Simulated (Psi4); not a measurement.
# GaH2ClO (SMILES [OH][GaH][Cl]) at wB97M-V/def2-SVPD

What is the vertical singlet–triplet gap of GaH2ClO at wB97M-V/def2-SVPD? 

The results are computed with Psi4 1.11.

### Step 1. The molecule

GaH2ClO has 5 atoms, charge 0, and is taken as a singlet. SMILES: `[OH][GaH][Cl]`. Geometry: relaxed at PBE0-D4/def2-TZVP. This is one conformer, not always the lowest.

Bond lengths: O1–Ga2 1.772 Å, Ga2–Cl3 2.145 Å, O1–H4 0.960 Å, Ga2–H5 1.541 Å. Angles: O1–Ga2–Cl3 115.0°, O1–Ga2–H5 122.5°, Cl3–Ga2–H5 122.5°, Ga2–O1–H4 113.5°.

### Step 2. A single-point energy at wB97M-V/def2-SVPD

Input file clgah2o.py:

```python
import psi4

psi4.set_memory(2200000000)
psi4.set_num_threads(1)
psi4.core.set_output_file('psi4.out', False)

m = psi4.geometry("""
O     -1.152400     0.516000    -0.496900
Ga     0.470000     0.208100     0.146200
Cl     0.927500    -1.856600     0.504600
H     -1.672300    -0.281800    -0.622300
H      1.477200     1.340600     0.426900
symmetry c1
no_reorient
no_com
""")

psi4.set_options({
    'basis': 'def2-SVPD',
    'puream': True,
    'e_convergence': 1e-09,
    'd_convergence': 1e-08,
    'scf_type': 'pk',
    'dft_radial_points': 99,
    'dft_spherical_points': 590,
})

energy_value = psi4.energy('wb97m-v')
print(f'total energy {energy_value:.8f} hartree = {energy_value * 27.211386:.5f} eV')
```

On the command line:

```
$ python clgah2o.py
```

psi4.out:

```text
[...]
  Running in c1 symmetry.
[...]
  Nuclear repulsion =  255.054728086578365
[...]
  Multiplicity = 1
[...]
  Nalpha       = 29
  Nbeta        = 29
[...]
    Number of basis functions: 104
[...]
   @RKS iter   1: -2459.28631165177831   -2.10340e+00   2.43483e-02 ADIIS/DIIS
[...]
   @RKS iter  13: -2460.98086321783921   -2.13731e-11   5.11094e-09 DIIS
[...]
    Orbital Energies [Eh]
    ---------------------
    Doubly Occupied:
       1A   -373.152654     2A   -101.846606     3A    -46.226132
       4A    -40.882105     5A    -40.878521     6A    -40.877159
       7A    -19.357625     8A     -9.645266     9A     -7.354385
      10A     -7.349949    11A     -7.349206    12A     -5.718537
      13A     -3.974957    14A     -3.967573    15A     -3.963919
      16A     -1.115324    17A     -1.007435    18A     -0.997543
      19A     -0.994627    20A     -0.994473    21A     -0.983892
      22A     -0.922716    23A     -0.625207    24A     -0.543366
      25A     -0.475992    26A     -0.451401    27A     -0.444619
      28A     -0.426265    29A     -0.417780
[...]
  @RKS Final Energy: -2460.98086321783921
   => Energetics <=
    Nuclear Repulsion Energy =            255.0547280865783648
    One-Electron Energy =               -3931.4909222414689793
    Two-Electron Energy =                1303.4911930269906861
    DFT Exchange-Correlation Energy =     -88.2769361451582597
    Empirical Dispersion Energy =           0.0000000000000000
    VV10 Nonlocal Energy =                  0.2410740552190069
    Total Energy =                      -2460.9808632178387597
[...]
 Multipole Moments:
 ------------------------------------------------------------------------------------
     Multipole            Electronic (a.u.)      Nuclear  (a.u.)        Total (a.u.)
 ------------------------------------------------------------------------------------
 L = 1.  Multiply by 2.5417464519 to convert [e a0] to [Debye]
 Dipole X            :        -39.4681252           39.5391177            0.0709925
 Dipole Y            :         37.8735558          -37.6514702            0.2220855
 Dipole Z            :        -16.8864627           16.8937736            0.0073109
 Magnitude           :                                                    0.2332710
[...]
```

Standard output:

```text
total energy -2460.98086322 hartree = -66966.70021 eV
```

It took 2 min on 1 thread of Intel Xeon Platinum 8375C at 2.90GHz (Ice Lake), shared host; peak memory 1.2 GiB.

### Step 3. The triplet

Input file input.in:

```
memory 2.2 GB

molecule {
  0 3
  O     -1.152400     0.516000    -0.496900
  Ga     0.470000     0.208100     0.146200
  Cl     0.927500    -1.856600     0.504600
  H     -1.672300    -0.281800    -0.622300
  H      1.477200     1.340600     0.426900
  symmetry c1
  no_reorient
  no_com
}

set {
  basis                def2-SVPD
  reference            uks
  puream               true
  e_convergence        1e-09
  d_convergence        1e-08
  scf_type             pk
  dft_radial_points    99
  dft_spherical_points 590
  maxiter              100
}

E, wfn = energy('wb97m-v', return_wfn=True)
print_variables()
```

On the command line:

```
$ psi4 input.in input.out -n 1
```

input.out:

```text
[...]
  Running in c1 symmetry.
[...]
  Nuclear repulsion =  255.054728086578365
[...]
  Multiplicity = 3
[...]
  Nalpha       = 30
  Nbeta        = 28
[...]
    Number of basis functions: 104
[...]
   @UKS iter   1: -2458.72971537158037   -1.54681e+00   2.52408e-02 DIIS/ADIIS
[...]
   @UKS iter  29: -2460.73294366567961   -2.33285e-10   8.75139e-09 DIIS
[...]
   @S^2 Observed:                2.008514860E+00
[...]
    Orbital Energies [Eh]
    ---------------------
    Alpha Occupied:
       1A   -373.136567     2A   -101.928753     3A    -46.211114
       4A    -40.865245     5A    -40.865081     6A    -40.863359
       7A    -19.371778     8A     -9.725177     9A     -7.440036
      10A     -7.430709    11A     -7.426747    12A     -5.701585
      13A     -3.955110    14A     -3.951105    15A     -3.949783
      16A     -1.127612    17A     -1.023134    18A     -0.985131
      19A     -0.977376    20A     -0.974726    21A     -0.969782
      22A     -0.962446    23A     -0.640610    24A     -0.576038
      25A     -0.525772    26A     -0.495621    27A     -0.491377
      28A     -0.472223    29A     -0.455151    30A     -0.182895
    Alpha Virtual:
[...]
  @UKS Final Energy: -2460.73294366567961
   => Energetics <=
    Nuclear Repulsion Energy =            255.0547280865783648
    One-Electron Energy =               -3930.5226852814348604
    Two-Electron Energy =                1302.6990366239599553
    DFT Exchange-Correlation Energy =     -88.2041701402904295
    Empirical Dispersion Energy =           0.0000000000000000
    VV10 Nonlocal Energy =                  0.2401470455070389
    Total Energy =                      -2460.7329436656800681
  UHF NO Occupations:
  HONO-2 :   28  A 1.9975599
  HONO-1 :   29  A 1.0000000
[...]
 Multipole Moments:
 ------------------------------------------------------------------------------------
     Multipole            Electronic (a.u.)      Nuclear  (a.u.)        Total (a.u.)
 ------------------------------------------------------------------------------------
 L = 1.  Multiply by 2.5417464519 to convert [e a0] to [Debye]
 Dipole X            :        -39.4622960           39.5391177            0.0768217
 Dipole Y            :         36.9645330          -37.6514702           -0.6869372
 Dipole Z            :        -16.8033118           16.8937736            0.0904618
 Magnitude           :                                                    0.6971138
[...]
```

Wall time 4.6 min (1 thread of Intel Xeon Platinum 8375C at 2.90GHz (Ice Lake), shared host); peak memory 1.2 GiB.

### Step 4. Summary of results

Level: wB97M-V/def2-SVPD.

| quantity | value |
| --- | --- |
| singlet: total energy | -2460.98086 Eh |
| singlet: dipole moment | 0.59 D |
| singlet: HOMO energy | -11.37 eV |
| singlet: LUMO energy | 0.48 eV |
| singlet: HOMO–LUMO gap | 11.85 eV |
| triplet: total energy | -2460.73294 Eh |
| triplet: dipole moment | 1.77 D |
| triplet: HOMO energy (highest over α and β) | -4.98 eV |
| triplet: ⟨S²⟩ | 2.009 |
| vertical energy of the triplet above the singlet | 6.746 eV |

In words: At this shape the triplet lies 6.75 eV (156 kcal/mol) above the singlet.
